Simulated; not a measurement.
# B3P2: which structure is lowest, part 4 of 4

2 trial structures of B3P2 are relaxed, then compared.

DFT PBE, scalar-relativistic, plane waves, PAW. The steps go on from the part before.

### 8 Relaxing cell and atoms (candidate B)

input.yaml reads:

```yaml
crystal:
  lattice:
    - [2.4820291453, 1.4330001952, 4.8579147812]
    - [-2.4820291453, 1.4330001952, 4.8579147812]
    - [0.0, -2.8660003903, 4.8579147812]
  atoms:
    - { symbol: B, position: [0.4999166652, 8.33348e-05, 0.25] }
    - { symbol: B, position: [0.25, 0.4999166652, 8.33348e-05] }
    - { symbol: B, position: [8.33348e-05, 0.25, 0.4999166652] }
    - { symbol: B, position: [0.5000833348, 0.9999166652, 0.75] }
    - { symbol: B, position: [0.75, 0.5000833348, 0.9999166652] }
    - { symbol: B, position: [0.9999166652, 0.75, 0.5000833348] }
    - { symbol: P, position: [0.3683271202, 0.3683271202, 0.3683271202] }
    - { symbol: P, position: [0.1316728798, 0.1316728798, 0.1316728798] }
    - { symbol: P, position: [0.6316728798, 0.6316728798, 0.6316728798] }
    - { symbol: P, position: [0.8683271202, 0.8683271202, 0.8683271202] }
basis:
  ecutwfc: 420
kpoints:
  mp_grid: { grid: [12, 12, 12] }
hamiltonian:
  xc: pbe
scf:
  occupations: { method: gaussian, width: 0.1 }
output:
  forces: true
  stress: true
  eigenvalues: true
relax:
  adjacent_minimum: "off"
  f_tol: 0.01
  max_steps: 80
  cell: { stress_tol: 0.05 }
```

Launch:

```bash
$ dft run input.yaml --threads 1 --pin off --max-ram 2560MiB --backend cpu --events-out ev --progress --plain --runs-dir out
```

Log:

```text
Warning: RAYON_NUM_THREADS=1 ignored (pool sized by the plan → 1); use --threads N
Engine: dft, aarch64-unknown-linux-gnu
Pseudopotentials: kind: paw
Pseudopotential: B, paw, valence charge 3, recommended cutoff 420 eV (normal), B.paw
Pseudopotential: P, paw, valence charge 5, recommended cutoff 420 eV (normal), P.paw
Functional definition: PBE
  parameter kappa = 0.804
  parameter beta = 0.06672455060314922
  exchange = pbe_x(kappa = kappa, mu = beta*pi^2/3)
  correlation = pbe_c(beta = beta)
Crystal: 10 atoms, lattice volume = 103.670 Å³
Basis set: ecut = 420 eV, 2045 PW (Γ), exchange–correlation on 80×80×80 points (8 copies of the dense FFT grid, shifted against one another)
Bands: 29, of which v1, the nominal top of the filled ones, is band 19 counted from 1 (18 counted from 0)
Symmetry: 12 space group operations
Space group: R-3c (ITA 167), of the structure as read, at distance tolerance 4.7e-5 Å
k-points: 189 of 1728
Non-local potential: B, projectors of the file, l = 0: 2, l = 1: 2, l = 2: 1
Non-local potential: P, projectors of the file, l = 0: 2, l = 1: 2, l = 2: 2
PAW form: soft (Blöchl's): semilocal exchange-correlation on the pseudo side does not see the compensation charge
PAW one-centre angular grid: B, 110 points (default); XC on 64 Gauss nodes
PAW one-centre angular grid: P, 110 points (default); XC on 64 Gauss nodes
Initial density: superposition of atomic densities (neutral atoms: chi_scale 0, normalization atom), corrected by the library's trained network
Initial wavefunctions: pseudopotential atomic-orbital guess
Functional: x = pbe(κ = 0.804, μ = 0.2195149727645171), c = pbe(β = 0.06672455060314922)
SCF iter   1: F=—  HF=-3950.352668 eV  |F-HF|=—  |Δ(HF+E_count)|=         —  Δρ=4.72e-3  dr2=1.40e-2  ethr=1.77e-3  ⟨swp⟩=6.9  Hψ=30443  notcnv=0  defer=42
preconditioner: auto → Kerker (q_TF=auto, 2.308 Å⁻¹)  [metal: Δε(μ)=0.002 eV  Ē_g=9.907 eV  σ=0.100 eV  W_gap=0.01  n_scr=20 (ndim 8)  ℏωp=22.5 eV  f_vac=0.000  D(μ)=3.62/eV (n_scr^D=20)]
SCF iter   2: F=—  HF=-3950.352599 eV  |F-HF|=—  |Δ(HF+E_count)|=   6.90e-5  Δρ=2.65e-3  dr2=4.49e-3  ethr=3.68e-5  ⟨swp⟩=1.3  Hψ=7384  notcnv=0  defer=54
SCF iter   3: F=—  HF=-3950.352539 eV  |F-HF|=—  |Δ(HF+E_count)|=   5.94e-5  Δρ=2.30e-4  dr2=5.86e-5  ethr=1.18e-5  ⟨swp⟩=2.6  Hψ=8689  notcnv=0  defer=54
SCF iter   4: F=—  HF=-3950.352548 eV  |F-HF|=—  |Δ(HF+E_count)|=   8.67e-6  Δρ=9.50e-5  dr2=1.12e-5  ethr=1.54e-7  ⟨swp⟩=2.1  Hψ=8232  notcnv=0  defer=54
SCF iter   5: F=—  HF=-3950.352549 eV  |F-HF|=—  |Δ(HF+E_count)|=   1.26e-6  Δρ=1.55e-5  dr2=2.62e-7  ethr=2.95e-8  ⟨swp⟩=2.0  Hψ=7752  notcnv=0  defer=54
SCF iter   6: F=-3950.352550 eV  HF=-3950.352550 eV  |F-HF|=8.00e-9  |Δ(HF+E_count)|=   1.24e-7  Δρ=4.45e-6  dr2=3.27e-8  ethr=2.63e-10  ⟨swp⟩=8.8  Hψ=23905  notcnv=0
SCF 1 converged in 6 iterations: F = -3950.352550 eV  dr2 = 3.27e-8
relax step   1: F+E_penalty+E_count = -3950.35254951 eV  Δ(F+E_penalty+E_count) = +0.000e0 eV  max|allowed force component| = 3.406e-2 eV/Å  Δτ_max = 0.0000 Å  P = -0.101 GPa  Ω = 103.670 Å³  (6 SCF iters, dr2 threshold 1.00e-7 eV, accepted)
Crystal: 10 atoms, lattice volume = 103.651 Å³
Initial density: handed on by an earlier stage of this run
Initial wavefunctions: those handed on with the density
iter 1 solved again at ethr=1.26e-7 eV; its pass at ethr=3.10e-3 eV (dr2=4.80e-5 eV) is discarded
SCF iter   1: F=—  HF=-3950.352892 eV  |F-HF|=—  |Δ(HF+E_count)|=         —  Δρ=1.82e-4  dr2=4.68e-5  ethr=1.26e-7  ⟨swp⟩=2.1  Hψ=27481  notcnv=0
preconditioner: auto → Kerker (q_TF=auto, 2.308 Å⁻¹)  [metal: Δε(μ)=0.006 eV  Ē_g=9.908 eV  σ=0.100 eV  W_gap=0.03  n_scr=20 (ndim 8)  ℏωp=22.5 eV  f_vac=0.000  D(μ)=3.65/eV (n_scr^D=20)]
SCF iter   2: F=—  HF=-3950.352890 eV  |F-HF|=—  |Δ(HF+E_count)|=   2.20e-6  Δρ=9.57e-5  dr2=1.19e-5  ethr=1.23e-7  ⟨swp⟩=1.9  Hψ=7365  notcnv=0
SCF iter   3: F=—  HF=-3950.352887 eV  |F-HF|=—  |Δ(HF+E_count)|=   2.77e-6  Δρ=1.39e-5  dr2=1.54e-7  ethr=3.14e-8  ⟨swp⟩=2.7  Hψ=8644  notcnv=0
SCF iter   4: F=-3950.352887 eV  HF=-3950.352887 eV  |F-HF|=5.31e-10  |Δ(HF+E_count)|=   4.57e-9  Δρ=2.15e-6  dr2=4.35e-9  ethr=1.91e-10  ⟨swp⟩=5.3  Hψ=21708  notcnv=0
SCF 2 converged in 4 iterations: F = -3950.352887 eV  dr2 = 4.35e-9
relax step   2: F+E_penalty+E_count = -3950.35288692 eV  Δ(F+E_penalty+E_count) = -3.374e-4 eV  max|allowed force component| = 3.094e-2 eV/Å  Δτ_max = 0.0010 Å  P = -0.084 GPa  Ω = 103.651 Å³  energy of the carried Pulay correction = +1.641e-5 eV  (4 SCF iters, dr2 threshold 7.25e-8 eV, accepted)
Crystal: 10 atoms, lattice volume = 103.350 Å³
Basis set: ecut = 420 eV, 2021 PW (Γ), exchange–correlation on 80×80×80 points (8 copies of the dense FFT grid, shifted against one another)
iter 1 solved again at ethr=1.05e-5 eV; its pass at ethr=3.10e-3 eV (dr2=3.99e-3 eV) is discarded
SCF iter   1: F=—  HF=-3950.355626 eV  |F-HF|=—  |Δ(HF+E_count)|=         —  Δρ=1.48e-3  dr2=3.99e-3  ethr=1.05e-5  ⟨swp⟩=2.3  Hψ=28326  notcnv=0
preconditioner: auto → Kerker (q_TF=auto, 2.309 Å⁻¹)  [metal: Δε(μ)=0.005 eV  Ē_g=9.938 eV  σ=0.100 eV  W_gap=0.03  n_scr=20 (ndim 8)  ℏωp=22.5 eV  f_vac=0.000  D(μ)=3.72/eV (n_scr^D=26)]
SCF iter   2: F=—  HF=-3950.354677 eV  |F-HF|=—  |Δ(HF+E_count)|=   9.49e-4  Δρ=7.44e-4  dr2=9.97e-4  ethr=1.05e-5  ⟨swp⟩=2.0  Hψ=7737  notcnv=0
SCF iter   3: F=—  HF=-3950.354384 eV  |F-HF|=—  |Δ(HF+E_count)|=   2.93e-4  Δρ=1.16e-4  dr2=1.53e-5  ethr=2.62e-6  ⟨swp⟩=2.6  Hψ=8536  notcnv=0
SCF iter   4: F=—  HF=-3950.354391 eV  |F-HF|=—  |Δ(HF+E_count)|=   6.89e-6  Δρ=2.43e-5  dr2=7.72e-7  ethr=4.03e-8  ⟨swp⟩=2.4  Hψ=9238  notcnv=0
SCF iter   5: F=-3950.354391 eV  HF=-3950.354391 eV  |F-HF|=2.13e-8  |Δ(HF+E_count)|=   1.63e-7  Δρ=5.65e-6  dr2=4.12e-8  ethr=1.57e-10  ⟨swp⟩=6.9  Hψ=25320  notcnv=0
SCF 3 converged in 5 iterations: F = -3950.354391 eV  dr2 = 4.12e-8
relax step   3: F+E_penalty+E_count = -3950.35439135 eV  Δ(F+E_penalty+E_count) = -1.504e-3 eV  max|allowed force component| = 1.559e-2 eV/Å  Δτ_max = 0.0108 Å  P = +0.115 GPa  Ω = 103.350 Å³  energy of the carried Pulay correction = +2.797e-4 eV  (5 SCF iters, dr2 threshold 5.98e-8 eV, accepted)
Crystal: 10 atoms, lattice volume = 103.430 Å³
iter 1 solved again at ethr=3.06e-8 eV; its pass at ethr=3.10e-3 eV (dr2=1.16e-5 eV) is discarded
SCF iter   1: F=—  HF=-3950.354375 eV  |F-HF|=—  |Δ(HF+E_count)|=         —  Δρ=1.16e-4  dr2=1.35e-5  ethr=3.06e-8  ⟨swp⟩=2.7  Hψ=28711  notcnv=0
preconditioner: auto → Kerker (q_TF=auto, 2.309 Å⁻¹)  [metal: Δε(μ)=0.006 eV  Ē_g=9.934 eV  σ=0.100 eV  W_gap=0.03  n_scr=20 (ndim 8)  ℏωp=22.5 eV  f_vac=0.000  D(μ)=3.72/eV (n_scr^D=26)]
SCF iter   2: F=—  HF=-3950.354380 eV  |F-HF|=—  |Δ(HF+E_count)|=   5.60e-6  Δρ=6.89e-5  dr2=4.95e-6  ethr=3.06e-8  ⟨swp⟩=1.0  Hψ=5481  notcnv=0
SCF iter   3: F=—  HF=-3950.354379 eV  |F-HF|=—  |Δ(HF+E_count)|=   1.10e-6  Δρ=8.77e-6  dr2=1.08e-7  ethr=1.30e-8  ⟨swp⟩=2.0  Hψ=8940  notcnv=0
SCF iter   4: F=-3950.354379 eV  HF=-3950.354379 eV  |F-HF|=1.56e-9  |Δ(HF+E_count)|=   1.84e-8  Δρ=2.19e-6  dr2=4.28e-9  ethr=2.18e-10  ⟨swp⟩=5.1  Hψ=20924  notcnv=0
SCF 4 converged in 4 iterations: F = -3950.354379 eV  dr2 = 4.28e-9
relax step   4: F+E_penalty+E_count = -3950.35437931 eV  Δ(F+E_penalty+E_count) = +1.204e-5 eV  max|allowed force component| = 6.847e-3 eV/Å  Δτ_max = 0.0007 Å  P = -0.042 GPa  Ω = 103.430 Å³  energy of the carried Pulay correction = +2.098e-4 eV  (4 SCF iters, dr2 threshold 8.27e-8 eV, accepted)
Crystal: 10 atoms, lattice volume = 103.399 Å³
iter 1 solved again at ethr=2.75e-8 eV; its pass at ethr=3.10e-3 eV (dr2=1.04e-5 eV) is discarded
SCF iter   1: F=—  HF=-3950.354424 eV  |F-HF|=—  |Δ(HF+E_count)|=         —  Δρ=1.10e-4  dr2=1.18e-5  ethr=2.75e-8  ⟨swp⟩=3.3  Hψ=30785  notcnv=0
preconditioner: auto → Kerker (q_TF=auto, 2.309 Å⁻¹)  [metal: Δε(μ)=0.005 eV  Ē_g=9.935 eV  σ=0.100 eV  W_gap=0.03  n_scr=20 (ndim 8)  ℏωp=22.5 eV  f_vac=0.000  D(μ)=3.73/eV (n_scr^D=26)]
SCF iter   2: F=—  HF=-3950.354428 eV  |F-HF|=—  |Δ(HF+E_count)|=   4.58e-6  Δρ=5.98e-5  dr2=3.33e-6  ethr=2.75e-8  ⟨swp⟩=1.0  Hψ=5492  notcnv=0
SCF iter   3: F=—  HF=-3950.354428 eV  |F-HF|=—  |Δ(HF+E_count)|=   4.51e-8  Δρ=4.54e-6  dr2=1.38e-8  ethr=8.76e-9  ⟨swp⟩=2.8  Hψ=9466  notcnv=0
SCF iter   4: F=-3950.354428 eV  HF=-3950.354428 eV  |F-HF|=7.59e-11  |Δ(HF+E_count)|=   1.45e-9  Δρ=1.10e-6  dr2=9.27e-10  ethr=2.22e-11  ⟨swp⟩=4.5  Hψ=18535  notcnv=0
SCF 5 converged in 4 iterations: F = -3950.354428 eV  dr2 = 9.27e-10
relax step   5: F+E_penalty+E_count = -3950.35442816 eV  Δ(F+E_penalty+E_count) = -4.886e-5 eV  max|allowed force component| = 2.082e-3 eV/Å  Δτ_max = 0.0007 Å  P = -0.017 GPa  Ω = 103.399 Å³  energy of the carried Pulay correction = +2.374e-4 eV  (4 SCF iters, dr2 threshold 8.44e-9 eV, accepted)
Initial wavefunctions: pseudopotential atomic-orbital guess (no wavefunctions were taken with the density)
iter 1 solved again at ethr=1.62e-7 eV; its pass at ethr=3.10e-3 eV (dr2=6.17e-5 eV) is discarded
SCF iter   1: F=—  HF=-3950.354194 eV  |F-HF|=—  |Δ(HF+E_count)|=         —  Δρ=1.45e-5  dr2=2.10e-8  ethr=1.62e-7  ⟨swp⟩=3.1  Hψ=44622  notcnv=0
eigensolver tolerance schedule: the retry pair's looser diagonalisation over-reported the residual by 2932.24 of it (diagonalisation noise at 0.18 of the residual, at the tolerance the schedule requests for it); recorded, not acted on — ethr = c·dr2/N_el stays at c = 1.0e-1
preconditioner: auto → Kerker (q_TF=auto, 2.309 Å⁻¹)  [metal: Δε(μ)=0.006 eV  Ē_g=9.935 eV  σ=0.100 eV  W_gap=0.03  n_scr=20 (ndim 8)  ℏωp=22.5 eV  f_vac=0.000  D(μ)=3.72/eV (n_scr^D=26)]
SCF iter   2: F=—  HF=-3950.354201 eV  |F-HF|=—  |Δ(HF+E_count)|=   7.28e-6  Δρ=7.77e-6  dr2=6.40e-9  ethr=5.53e-11  ⟨swp⟩=3.0  Hψ=10790  notcnv=0
SCF iter   3: F=-3950.354201 eV  HF=-3950.354201 eV  |F-HF|=1.41e-11  |Δ(HF+E_count)|=   5.06e-8  Δρ=2.53e-7  dr2=3.08e-11  ethr=1.00e-12  ⟨swp⟩=4.8  Hψ=26427  notcnv=0
SCF 6 converged in 3 iterations: F = -3950.354201 eV  dr2 = 3.08e-11
relax step   6: F+E_penalty+E_count = -3950.35420143 eV  Δ(F+E_penalty+E_count) = +2.267e-4 eV  max|allowed force component| = 2.001e-3 eV/Å  Δτ_max = 0.0000 Å  P = -0.021 GPa  Ω = 103.399 Å³  stress off target by 3.48e-2 GPa  SCF on the basis re-selected at this cell (its energy is not comparable with the rows above)  (3 SCF iters)
basis re-selected at this cell: Δ(F+E_penalty+E_count) = +2.267e-4 eV, ΔP = -0.004 GPa vs the last step (what re-selecting the basis moved, of the pressure what is left beyond the Pulay correction that the steps carried, after the strain that the cell walked since its last selection, with what the two solves' SCF thresholds leave and, on support functions, any second-order correction that the steps lacked; it is no measure of the basis error at this ecutwfc). This SCF's stress stands 3.48e-2 GPa from its target on what of the cell is left free (relax.cell.stress_tol is 5.00e-2 GPa) and its largest allowed force component is 2.00e-3 eV/Å (relax.f_tol is 1.00e-2 eV/Å): within both
SCF converged after 3 iterations
Free energy (F): -3950.354201 eV
Harris-Foulkes:  -3950.354201 eV  (|F-HF|=1.41e-11)
Internal energy: -3950.335577 eV  (E = F + TS)
E sigma→0 (E₀):  -3950.344889 eV
Entropy (-TS):   -0.018624 eV (-1.862 meV/atom)
Fermi energy:    10.437335 eV
--- Per-component energies (eV) ---
  E_band       = 134.662463
  E_kinetic    = 571.395344
  E_local      = -262.163972  (includes V_loc(G=0)·N_el)
  E_nonlocal   = 205.501451
  E_hartree    = 69.853474
  E_xc         = -440.529943
  E_vxc        = -474.788655  (∫ρ·V_xc dr)
  E_paw        = -2747.625524  (= ΣΔE_a)
  E_vpaw       = -44.988617  (= ΣTr[D̂ρ^β])
  E_aug_tail   = -0.000002  (compensation charges beyond the density's cutoff)
  E_ewald      = -1346.766406
  E_smearing   = -0.018624  (= −TS)
  E_closure    = 0.000000  (closes the sum)
  Σ components = -3950.354201   (vs F -3950.354201, Δ=0.00e0)
--- Forces (eV/Å), atoms counted from 1 ---
  atom   1  B      0.00186151     0.00000000     0.00000000
  atom   2  B     -0.00093075     0.00161211    -0.00000000
  atom   3  B     -0.00093075    -0.00161211     0.00000000
  atom   4  B     -0.00186151    -0.00000000    -0.00000000
  atom   5  B      0.00093075    -0.00161211     0.00000000
  atom   6  B      0.00093075     0.00161211    -0.00000000
  atom   7  P     -0.00000000     0.00000000     0.00200133
  atom   8  P      0.00000000    -0.00000000    -0.00200133
  atom   9  P      0.00000000    -0.00000000    -0.00200133
  atom  10  P     -0.00000000     0.00000000     0.00200133
  max |Σ_I F_I| component: 3.92e-17 eV/Å
--- Stress (GPa, compression-positive) ---
       -0.034760       0.000000       0.000000
        0.000000      -0.034760       0.000000
        0.000000       0.000000       0.006471
  P = ⅓ Tr σ = -0.0210 GPa (-0.210 kbar)
--- Band table (eV; the first three rows and the last of 189) ---
  k-point 0: bands = ["-6.3072", "-2.3517", "-1.6102", "-0.5858", "0.6783", "1.7496", "1.7496", "2.7797", "3.0411", "3.0411", "3.4561", "3.4561", "4.9378", "5.8278", "5.8278", "7.5688", "9.7019", "9.7019", "10.8294", "10.8294", "13.3255", "13.3255", "13.3998", "14.5054", "14.5054", "14.9803", "15.6252", "16.7183", "16.7815"]
  k-point 1: bands = ["-6.2585", "-2.3790", "-1.7460", "-0.5119", "0.4396", "1.6972", "1.7629", "2.6289", "2.8747", "3.3248", "3.5364", "3.6259", "5.2086", "6.0508", "6.0556", "7.4303", "9.3492", "9.6883", "10.8505", "11.0619", "12.9874", "13.0548", "13.5140", "14.2173", "14.5742", "15.0671", "15.6303", "16.8152", "16.8753"]
  k-point 2: bands = ["-6.1129", "-2.5026", "-2.0426", "-0.3156", "-0.0535", "1.5781", "1.8130", "2.2586", "2.5643", "3.7515", "3.9333", "4.1242", "5.8761", "6.6188", "6.6220", "6.9919", "8.8263", "9.6316", "10.9020", "11.3086", "12.3316", "12.4540", "13.6297", "13.6486", "14.6402", "15.0694", "15.6658", "16.3342", "16.9015"]
  k-point 188: bands = ["-5.0810", "-5.0810", "-0.9406", "-0.9406", "1.9015", "1.9015", "1.9015", "1.9015", "3.1911", "3.1911", "5.6722", "5.6722", "5.6722", "5.6722", "5.8232", "5.8232", "9.1773", "9.1773", "9.1773", "9.1773", "11.3366", "11.3366", "14.0136", "14.0136", "14.0136", "14.0136", "17.5662", "17.5662", "17.5662"]
--- Relaxed structure (5 steps of the walk, 5 accepted, 1 SCFs on fresh bases) ---
  F+E_penalty+E_count = -3950.35420143 eV   max|allowed force component| = 2.001e-3 eV/Å   (the final SCF, on the basis selected at the relaxed cell)
  cell:  # Å, volume = 103.3987 Å³
    - [2.472886400951853, 1.4277216292816635, 4.881083128200071]
    - [-2.472886400951853, 1.4277216292816635, 4.881083128200071]
    - [-1.1470970501186241e-32, -2.855443258513088, 4.881083128214765]
  atoms:
    - { symbol: B, position: [0.4974272153329504, 0.0025727846670495214, 0.25000000000000006] }
    - { symbol: B, position: [0.24999999999999992, 0.49742721533295037, 0.002572784667049466] }
    - { symbol: B, position: [0.002572784667049549, 0.25, 0.49742721533295053] }
    - { symbol: B, position: [0.5025727846670496, 0.9974272153329504, 0.7500000000000002] }
    - { symbol: B, position: [0.7499999999999999, 0.5025727846670495, 0.9974272153329504] }
    - { symbol: B, position: [0.9974272153329502, 0.7499999999999999, 0.5025727846670496] }
    - { symbol: P, position: [0.3685463454976828, 0.3685463454976828, 0.36854634549768295] }
    - { symbol: P, position: [0.13145365450231722, 0.13145365450231722, 0.13145365450231722] }
    - { symbol: P, position: [0.6314536545023172, 0.6314536545023172, 0.6314536545023172] }
    - { symbol: P, position: [0.8685463454976826, 0.8685463454976826, 0.8685463454976827] }
```

Run time: 3.5 min. Hardware: 1 thread of Arm Neoverse V1, shared host; peak memory 0.69 GiB.

Relaxation path:

```
step  E - E(step 1) (eV/cell)  largest force component (eV/Å)  pressure (GPa)  volume (Å³)
   1                   0.0000                          0.0341           -0.10       103.67
   2                  -0.0003                          0.0309           -0.08       103.65
   3                  -0.0018                          0.0156            0.11       103.35
   4                  -0.0018                          0.0068           -0.04       103.43
   5                  -0.0019                          0.0021           -0.02       103.40
   6                  -0.0017                          0.0020           -0.02       103.40
```

Step 1 is the start. Step 6 repeats the geometry before it on a plane-wave basis chosen anew for that cell, so its energy need not be comparable with the rows above.

Lengths and angles in the start's conventional setting:

|  | before | after | change |
| --- | --- | --- | --- |
| a (Å) | 4.964 | 4.946 | -0.4 % |
| b (Å) | 4.964 | 4.946 | -0.4 % |
| c (Å) | 14.574 | 14.643 | +0.5 % |
| volume (Å³/atom) | 10.37 | 10.34 | -0.3 % |
| shortest distance (Å) | 2.023 | 2.024 | +0.1 % |
| space group (0.01 Å) | R-3c | R-3c | same |

Forces and stress were held to the start's 12 operations: a distortion of lower symmetry was not tested.

### 9 Changing settings: xc rpbe

input.yaml reads:

```yaml
crystal:
  lattice:
    - [2.472886401, 1.4277216293, 4.8810831282]
    - [-2.472886401, 1.4277216293, 4.8810831282]
    - [0.0, -2.8554432585, 4.8810831282]
  atoms:
    - { symbol: B, position: [0.4974272153, 0.0025727847, 0.25] }
    - { symbol: B, position: [0.25, 0.4974272153, 0.0025727847] }
    - { symbol: B, position: [0.0025727847, 0.25, 0.4974272153] }
    - { symbol: B, position: [0.5025727847, 0.9974272153, 0.75] }
    - { symbol: B, position: [0.75, 0.5025727847, 0.9974272153] }
    - { symbol: B, position: [0.9974272153, 0.75, 0.5025727847] }
    - { symbol: P, position: [0.3685463455, 0.3685463455, 0.3685463455] }
    - { symbol: P, position: [0.1314536545, 0.1314536545, 0.1314536545] }
    - { symbol: P, position: [0.6314536545, 0.6314536545, 0.6314536545] }
    - { symbol: P, position: [0.8685463455, 0.8685463455, 0.8685463455] }
basis:
  ecutwfc: 420
kpoints:
  mp_grid: { grid: [12, 12, 12] }
hamiltonian:
  xc: rpbe
scf:
  occupations: { method: gaussian, width: 0.1 }
output:
  forces: true
  eigenvalues: true
  stress: true
```

Launch:

```bash
$ dft run input.yaml --threads 1 --pin off --max-ram 2560MiB --backend cpu --events-out ev --progress --plain --runs-dir out
```

Log, cut to the lines that bear on the results:

```text
Warning: RAYON_NUM_THREADS=1 ignored (pool sized by the plan → 1); use --threads N
[...]
[... 3 set-up lines as earlier in the session ...]
Functional definition: RPBE
[...]
Crystal: 10 atoms, lattice volume = 103.399 Å³
[...]
  atom   5  B      0.00596929    -0.01033912     0.00000000
  atom   6  B      0.00596929     0.01033912    -0.00000000
  atom   7  P     -0.00000000     0.00000000     0.00722350
  atom   8  P      0.00000000    -0.00000000    -0.00722350
[...]
--- Stress (GPa, compression-positive) ---
        2.805065      -0.000000       0.000000
       -0.000000       2.805065      -0.000000
        0.000000      -0.000000       2.358247
  P = ⅓ Tr σ = 2.6561 GPa (26.561 kbar)
--- Band table (eV; the first three rows and the last of 189) ---
[... band rows left out ...]
[...]
```

Wall time 37 s (1 thread of Arm Neoverse V1, shared host); peak memory 0.65 GiB.

```tsv
run	ending	energy change	pressure (GPa)	gap (eV)	force (eV/Å)	cycles	time
step 8	converged	-	0.0	0.00	0.00	-	3.5 min
variant	converged	not comparable	2.7	0.00	0.01	6	37 s
```

Total energies don't compare across a change of functional; the pressure goes from 0.0 to 2.7 GPa. At this fixed cell a higher pressure means that this functional prefers a larger volume than the reference.

### 10 Ranking

This closing draws on all 4 parts.

Formation energies count from the elements, computed with the same settings in runs not shown here.

```
candidate                               start  space group at the end  atoms  volume (Å³/atom)  energy above the lowest (meV/atom)  gap on the mesh (eV)  formation energy (eV/atom)
        A       Zr3Ga2 type (P4/mbm, No. 127)                  P4/mbm     10             11.45                                 0.0                  0.00                      +0.666
        B  anti-corundum type (R-3c, No. 167)                    R-3c     10             10.34                               117.7                  0.00                      +0.784
```

In words: A (P4/mbm) is lowest, 118 meV/atom under B. The ranking holds among these candidates alone. The lowest formation energy here, +0.67 eV/atom, is positive, so the elements lie lower than the structures tried; another structure of the compound can lie lower.
